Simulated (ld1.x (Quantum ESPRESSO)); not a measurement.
# Tc: a PAW potential and its near relatives, part 2 of 3

One potential is built and tested. Then a few of its settings are changed, to learn what that costs or gains.

ld1.x (Quantum ESPRESSO) 7.5; first potential LDA (PZ), scalar-relativistic. Earlier steps stand in the parts before.

## 6. Variant: fully relativistic; waves 4p (bound): rcut 1.55, rcutus 1.92 bohr; 5p (bound, empty) …

In full, the change is: fully relativistic; waves 4p (bound): rcut 1.55, rcutus 1.92 bohr; 5p (bound, empty): rcut 1.55, rcutus 1.92 bohr.

Input file Tc.in:

```
 &input
   title='Tc', zed=43., rel=2, dft='PZ', iswitch=3,
   config='[Kr] 4d5 5s1.5 5p0', rel_dist='average',
   nld=5, rlderiv=2.10, eminld=-8.0, emaxld=5.0, deld=0.04
 /
 &inputp
   pseudotype=3, lpaw=.true., tm=.true., lloc=-1, rcloc=1.25,
   nlcc=.true., rcore=1.70,
   which_augfun='BESSEL', rmatch_augfun=1.10,
   file_pseudopw='Tc.UPF', file_wfcaegen='ae.wfc', file_wfcncgen='nc.wfc', file_beta='beta', file_chi='chi', file_wfcusgen='us.wfc'
 /
6
4S  1  0   2.00   0.00  1.35  1.65  0.0
5S  2  0   1.50   0.00  1.35  1.65  0.0
4P  2  1   6.00   0.00  1.55  1.92  0.0
5P  3  1   0.00   0.00  1.55  1.92  0.0
4D  3  2   5.00   0.00  1.50  1.65  0.0
4D  3  2   0.00   2.75  1.50  1.65  0.0
 &test
   configts(1)='4s2 4p6 4d5 5s1.5 5p0'
 /
```

Launch:

```bash
$ ld1.x < Tc.in > Tc.out
```

Output in Tc.out (without the banner and most projector matrices):

```text
     Program LD1 v.7.5
     --------------------------- All-electron run ----------------------------

     Tc
     dirac relativistic calculation

     atomic number is 43.00
     dft =PZ   lsd =0 sic =0 latt =0  beta=0.20 tr2=1.0E-14
     Exchange-correlation= PZ
                           (   1   1   0   0   0   0   0)
     mesh =1231 r(mesh) = 100.86670 a.u. xmin = -7.00 dx = 0.01250
     1 Ry =  13.60569312 eV, c = 137.03599908

     n l j   nl                  e(Ry)          e(Ha)          e(eV)
     Spin orbit split results
     1 0 0.5 1S 1( 2.00)     -1531.2460      -765.6230    -20833.6634
     2 0 0.5 2S 1( 2.00)      -218.7044      -109.3522     -2975.6250
     2 1 0.5 2P 1( 2.00)      -201.8306      -100.9153     -2746.0448
     2 1 1.5 2P 1( 4.00)      -193.1534       -96.5767     -2627.9862
     3 0 0.5 3S 1( 2.00)       -38.2774       -19.1387      -520.7899
     3 1 0.5 3P 1( 2.00)       -31.7879       -15.8940      -432.4967
     3 1 1.5 3P 1( 4.00)       -30.3357       -15.1678      -412.7382
     4 0 0.5 4S 1( 2.00)        -5.6607        -2.8303       -77.0173
     4 1 0.5 4P 1( 2.00)        -3.7559        -1.8779       -51.1013
     4 1 1.5 4P 1( 4.00)        -3.5357        -1.7679       -48.1057
     3 2 1.5 3D 1( 4.00)       -18.8100        -9.4050      -255.9233
     3 2 2.5 3D 1( 6.00)       -18.5306        -9.2653      -252.1212
     4 2 1.5 4D 1( 2.00)        -0.7789        -0.3895       -10.5978
     4 2 2.5 4D 1( 3.00)        -0.7574        -0.3787       -10.3054
     5 0 0.5 5S 1( 1.50)        -0.6174        -0.3087        -8.4002
     5 1 0.5 5P 1( 0.00)        -0.3178        -0.1589        -4.3238
     5 1 1.5 5P 1( 0.00)        -0.3034        -0.1517        -4.1276
     Averaged results
     1 0     1S 1( 2.00)     -1531.2460      -765.6230    -20833.6634
     2 0     2S 1( 2.00)      -218.7044      -109.3522     -2975.6250
     2 1     2P 1( 6.00)      -196.0458       -98.0229     -2667.3391
     3 0     3S 1( 2.00)       -38.2774       -19.1387      -520.7899
     3 1     3P 1( 6.00)       -30.8198       -15.4099      -419.3244
     4 0     4S 1( 2.00)        -5.6607        -2.8303       -77.0173
     4 1     4P 1( 6.00)        -3.6091        -1.8045       -49.1042
     3 2     3D 1(10.00)       -18.6423        -9.3212      -253.6420
     4 2     4D 1( 5.00)        -0.7660        -0.3830       -10.4224
     5 0     5S 1( 1.50)        -0.6174        -0.3087        -8.4002
     5 1     5P 1( 0.00)        -0.3082        -0.1541        -4.1930

     final scf error:  6.7E-15 reached in  29 iterations

     Etot =   -8563.619389 Ry,   -4281.809695 Ha, -116513.977434 eV

     Ekin =    8893.102452 Ry,    4446.551226 Ha,  120996.822870 eV
     Encl =  -20691.359958 Ry,  -10345.679979 Ha, -281520.293888 eV
     Eh   =    3482.570239 Ry,    1741.285120 Ha,   47382.781958 eV
     Exc  =    -247.932122 Ry,    -123.966061 Ha,   -3373.288373 eV

     normalization and overlap integrals

     s(1S/1S) =  1.000000  <r> =   0.0343  <r2> =    0.0016  r(max) =   0.0224
     s(2S/2S) =  1.000000  <r> =   0.1494  <r2> =    0.0264  r(max) =   0.1257
     s(2P/2P) =  1.000000  <r> =   0.1272  <r2> =    0.0199  r(max) =   0.0979
     s(2P/2P) =  1.000000  <r> =   0.1318  <r2> =    0.0212  r(max) =   0.1017
     s(3S/3S) =  1.000000  <r> =   0.4160  <r2> =    0.1983  r(max) =   0.3730
     s(3P/3P) =  1.000000  <r> =   0.4096  <r2> =    0.1954  r(max) =   0.3593
     s(3P/3P) =  1.000000  <r> =   0.4202  <r2> =    0.2055  r(max) =   0.3684
     s(4S/4S) =  1.000000  <r> =   1.0566  <r2> =    1.2666  r(max) =   0.9525
     s(4P/4P) =  1.000000  <r> =   1.1509  <r2> =    1.5200  r(max) =   1.0013
     s(4P/4P) =  1.000000  <r> =   1.1819  <r2> =    1.6032  r(max) =   1.0266
     s(3D/3D) =  1.000000  <r> =   0.3973  <r2> =    0.1895  r(max) =   0.3092
     s(3D/3D) =  1.000000  <r> =   0.4008  <r2> =    0.1927  r(max) =   0.3131
     s(4D/4D) =  1.000000  <r> =   1.6894  <r2> =    3.4843  r(max) =   1.2697
     s(4D/4D) =  1.000000  <r> =   1.7103  <r2> =    3.5742  r(max) =   1.2697
     s(5S/5S) =  1.000000  <r> =   3.1262  <r2> =   11.1179  r(max) =   2.6546
     s(5P/5P) =  1.000000  <r> =   4.0107  <r2> =   18.4786  r(max) =   3.3244
     s(5P/5P) =  1.000000  <r> =   4.1204  <r2> =   19.4919  r(max) =   3.4086

     ------------------------ End of All-electron run ------------------------

     --------------------- Generating PAW atomic setup --------------------

      Generating local potential from pseudized AE potential:
      Matching radius rcloc =   1.2500

      Local pseudo, rcloc= 1.238 Estimated cut-off energy=    16.10 Ry

      Computing core charge for nlcc:

       r > 1.71 : true rho core
       r < 1.71 : rho core = a sin(br)/r    a=   0.00  b=   1.71

      Integrated core pseudo-charge :   0.01

     Fully relativistic calculation: |psi|^2

     Wfc 4S LC norm =  0.99967683 SC norm =  0.00032294 missing  0.00000023
     Speed at rcutus      0.755 a.u.,  v/c =  0.005512,  (v/c)^2 = -0.00003038

     Wfc 5S LC norm =  0.99995930 SC norm =  0.00003739 missing  0.00000331
     Speed at rcutus      0.530 a.u.,  v/c =  0.003871,  (v/c)^2 =  0.00001498

     Wfc 4P LC norm =  0.99972588 SC norm =  0.00027389 missing  0.00000022
     Speed at rcutus      0.460 a.u.,  v/c =  0.003360,  (v/c)^2 = -0.00001129

     Wfc 4P LC norm =  0.99973803 SC norm =  0.00026108 missing  0.00000089
     Speed at rcutus      0.450 a.u.,  v/c =  0.003284,  (v/c)^2 = -0.00001078

     Wfc 5P LC norm =  0.99997585 SC norm =  0.00002282 missing  0.00000132
     Speed at rcutus      0.410 a.u.,  v/c =  0.002989,  (v/c)^2 =  0.00000894

     Wfc 5P LC norm =  0.99997708 SC norm =  0.00001846 missing  0.00000447
     Speed at rcutus      0.370 a.u.,  v/c =  0.002698,  (v/c)^2 =  0.00000728

     Wfc 4D LC norm =  0.99986132 SC norm =  0.00013863 missing  0.00000005
     Speed at rcutus      1.233 a.u.,  v/c =  0.009001,  (v/c)^2 =  0.00008102

     Wfc 4D LC norm =  0.99986427 SC norm =  0.00012952 missing  0.00000621
     Speed at rcutus      1.238 a.u.,  v/c =  0.009037,  (v/c)^2 =  0.00008166
      Wfc-us  4S rcutus= 1.630  Estimated cut-off energy=    20.42 Ry
      Wfc-us  5S rcutus= 1.630  Estimated cut-off energy=    40.82 Ry
      Wfc-us  4P rcutus= 1.942  Estimated cut-off energy=    22.84 Ry
      Wfc-us  4P rcutus= 1.942  Estimated cut-off energy=    22.72 Ry
      Wfc-us  5P rcutus= 1.942  Estimated cut-off energy=    42.76 Ry
      Wfc-us  5P rcutus= 1.942  Estimated cut-off energy=    42.40 Ry
      Wfc-us  4D rcutus= 1.630  Estimated cut-off energy=    42.81 Ry
      Wfc-us  4D rcutus= 1.630  Estimated cut-off energy=    42.77 Ry
      Wfc-us  4D rcutus= 1.630  Estimated cut-off energy=    66.71 Ry
      Wfc-us  4D rcutus= 1.630  Estimated cut-off energy=    65.96 Ry

     Required augmentation: BESSEL   radius:    1.100000
     Suggested rho cutoff for augmentation:  81.08 Ry

     Estimated PAW energy = -386.892743 Ryd

     The PAW screened D coefficients
    16.11630     7.06528     0.00000     0.00000     0.00000     0.00000
     0.00000     0.00000     0.00000     0.00000
     7.06528     3.01440     0.00000     0.00000     0.00000     0.00000
     0.00000     0.00000     0.00000     0.00000
     0.00000     0.00000     0.51630     0.00000     2.05976     0.00000
     0.00000     0.00000     0.00000     0.00000
     0.00000     0.00000     0.00000     0.91865     0.00000     1.91074
     0.00000     0.00000     0.00000     0.00000
     0.00000     0.00000     2.05976     0.00000     1.34413     0.00000
     0.00000     0.00000     0.00000     0.00000
     0.00000     0.00000     0.00000     1.91074     0.00000     1.14192
     0.00000     0.00000     0.00000     0.00000
     0.00000     0.00000     0.00000     0.00000     0.00000     0.00000
     0.31038     0.00000     0.42245     0.00000
     0.00000     0.00000     0.00000     0.00000     0.00000     0.00000
     0.00000     0.32544     0.00000     0.42369
     0.00000     0.00000     0.00000     0.00000     0.00000     0.00000
     0.42245     0.00000     0.42567     0.00000
     0.00000     0.00000     0.00000     0.00000     0.00000     0.00000
     0.00000     0.42369     0.00000     0.43759

     The PAW descreened D coefficients (US)
     1.94603     0.21185     0.00000     0.00000     0.00000     0.00000
     0.00000     0.00000     0.00000     0.00000
     0.21185    -0.22110     0.00000     0.00000     0.00000     0.00000
     0.00000     0.00000     0.00000     0.00000
     0.00000     0.00000     6.59766     0.00000    -1.81959     0.00000
     0.00000     0.00000     0.00000     0.00000
     0.00000     0.00000     0.00000     5.81991     0.00000    -1.55512
     0.00000     0.00000     0.00000     0.00000
     0.00000     0.00000    -1.81959     0.00000    -2.74907     0.00000
     0.00000     0.00000     0.00000     0.00000
     0.00000     0.00000     0.00000    -1.55512     0.00000    -2.20789
     0.00000     0.00000     0.00000     0.00000
     0.00000     0.00000     0.00000     0.00000     0.00000     0.00000
     1.20451     0.00000     0.91805     0.00000
     0.00000     0.00000     0.00000     0.00000     0.00000     0.00000
     0.00000     1.12910     0.00000     0.91338
     0.00000     0.00000     0.00000     0.00000     0.00000     0.00000
     0.91805     0.00000     0.53379     0.00000
     0.00000     0.00000     0.00000     0.00000     0.00000     0.00000
     0.00000     0.91338     0.00000     0.61248

     ------------------- End of pseudopotential generation -------------------

     [... the all-electron block is printed once more ...]


     Computing logarithmic derivative in   2.10659
     Computing logarithmic derivative in   2.10659
     Computing the partial wave expansion
     R is outside the sphere for l=    0 j= 0.50
     R is outside the sphere for l=    0 j= 0.50
     R is outside the sphere for l=    1 j= 0.50
     R is outside the sphere for l=    1 j= 0.50
     R is outside the sphere for l=    1 j= 1.50
     R is outside the sphere for l=    1 j= 1.50
     R is outside the sphere for l=    2 j= 1.50
     R is outside the sphere for l=    2 j= 1.50
     R is outside the sphere for l=    2 j= 2.50
     R is outside the sphere for l=    2 j= 2.50

     ---------------------- Testing the pseudopotential ----------------------

     Tc
     dirac relativistic calculation

     atomic number is 43.00   valence charge is 15.00
     dft = SLA  PZ   NOGX NOGC   lsd =0 sic =0 latt =0  beta=0.20 tr2=1.0E-14
     mesh =1231 r(mesh) = 100.86670 xmin = -7.00 dx = 0.01250

     n l  j  nl             e AE (Ry)       e PS (Ry)    De AE-PS (Ry)
     1 0 0.5 4S   1( 2.00)       -5.66066       -5.66067        0.00000
     2 1 0.5 4P   1( 2.00)       -3.75587       -3.75588        0.00001
     2 1 1.5 4P   1( 4.00)       -3.53571       -3.53571        0.00001
     3 2 1.5 4D   1( 2.00)       -0.77892       -0.77892       -0.00000
     3 2 2.5 4D   1( 3.00)       -0.75743       -0.75745        0.00001
     2 0 0.5 5S   1( 1.50)       -0.61740       -0.61740       -0.00000
     3 1 0.5 5P   1( 0.00)       -0.31779       -0.31779       -0.00000
     3 1 1.5 5P   1( 0.00)       -0.30337       -0.30337       -0.00000

     eps = 1.8E-16  iter =  6

     Etot =   -8563.619389 Ry,   -4281.809695 Ha, -116513.977434 eV
     Etotps =  -386.892740 Ry,    -193.446370 Ha,   -5263.943893 eV

     Ekin =     228.685639 Ry,     114.342820 Ha,    3111.426628 eV
     Encl =    -496.531704 Ry,    -248.265852 Ha,   -6755.657989 eV
     Ehrt =     128.885464 Ry,      64.442732 Ha,    1753.576065 eV
     Ecxc =    -247.932139 Ry,    -123.966069 Ha,   -3373.288598 eV
     (Ecc =      -0.000704 Ry,      -0.000352 Ha,      -0.009582 eV)

     ---------------------- End of pseudopotential test ----------------------
```

Wall time 2.6 s (1 thread, shared host). This counts the later configuration tests of the new file too.

The test run was repeated on this file; only its results are given.

Input file Tc.test.in:

```
 &input
   title='Tc', zed=43., rel=2, dft='PZ', iswitch=2,
   config='[Kr] 4d5 5s1.5 5p0', rel_dist='average'
 /
 &test
   file_pseudo='Tc.UPF', nconf=8,
   configts(1)='4s2 4p6 4d5 5s1.5 5p0',
   configts(2)='4s2 4p6 4d5 5s2 5p0',
   configts(3)='4s2 4p6 4d5 5s1 5p0',
   configts(4)='4s2 4p6 4d5 5s0 5p0',
   configts(5)='4s1 4p6 4d5 5s2 5p0',
   configts(6)='4s2 4p6 4d4 5s2 5p1',
   configts(7)='4s2 4p6 4d6 5s0 5p0',
   configts(8)='4s2 4p6 4d5.5 5s1.5 5p0'
 /
```

Excitation and ionisation energies from 4s2 4p6 4d5 5s1.5 5p0, with the error of the potential.

```csv
valence configuration,charge,ΔE all-electron (eV),error AE − PS (meV)
4s2 4p6 4d5 5s2 5p0,0,-3.407,0.0
4s2 4p6 4d5 5s1 5p0,+1,5.024,0.0
4s2 4p6 4d5 5s0 5p0,+2,20.227,0.0
4s1 4p6 4d5 5s2 5p0,+1,76.547,+30
4s2 4p6 4d4 5s2 5p1,0,3.189,+1.5
4s2 4p6 4d6 5s0 5p0,+1,3.142,+2.2
4s2 4p6 4d5.5 5s1.5 5p0,0,-4.004,+0.3
```

With this change the largest error in the tests that it solved is +30 meV (4s1 4p6 4d5 5s2 5p0).

[end of part 2 of 3]
